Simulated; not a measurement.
# Si2B2Cl: the cost of one run

Program: an electronic-structure code. Level of theory: DFT PBE, plane waves, PAW, scalar-relativistic, no spin polarisation. These are calculated values, not measurements.

## 1. The structure to begin with

The cell holds 5 atoms (B2ClSi2): a = 3.942 Å, b = 3.878 Å, c = 5.423 Å, α = 85.17°, β = 92.88°, γ = 86.90°.

As a file:

```
CELL_PARAMETERS angstrom
-2.70897 -0.10009 2.86142
2.66215 0.16410 2.81460
0.26419 5.41626 0.06401
ATOMIC_POSITIONS crystal
Si 0.97007 0.99106 0.02041
Si 0.49549 0.50159 0.49217
B 0.98926 0.98048 0.48287
B 0.50877 0.49815 0.99980
Cl 0.12201 0.39576 0.74777
```

## 2. Dynamics

Contents of input.yaml:

```yaml
crystal:
  lattice:
    - [-2.708968, -0.100093, 2.861416]
    - [2.662147, 0.164101, 2.814595]
    - [0.264194, 5.416257, 0.064008]
  atoms:
    - { symbol: Si, position: [0.97007, 0.991061, 0.020415] }
    - { symbol: Si, position: [0.495492, 0.501591, 0.492169] }
    - { symbol: B, position: [0.989262, 0.980476, 0.482873] }
    - { symbol: B, position: [0.508767, 0.498149, 0.9998] }
    - { symbol: Cl, position: [0.122015, 0.395764, 0.747771] }
kpoints:
  mp_grid: { grid: [4, 4, 3] }
magnetization:
  spin_polarized: false
scf:
  occupations: { method: gaussian, width: 0.1 }
hamiltonian:
  pseudopotentials: { kind: paw }
  xc: pbe
basis:
  ecutwfc: 420
md:
  timestep: 3.0
  n_steps: 30
  ensemble: nve
  temperature: 300.0
  initial_velocities: maxwell_boltzmann
  seed: 101090
```

On the command line:

```bash
> dft run input.yaml --threads 2 --pin off --max-ram 2560MiB --backend cpu --events-out ev --progress --plain --runs-dir out
```

Q: Estimate wall time and peak memory on 2 threads of an x86-64 CPU, shared host.

About 34 s, with a peak of 0.44 GiB.
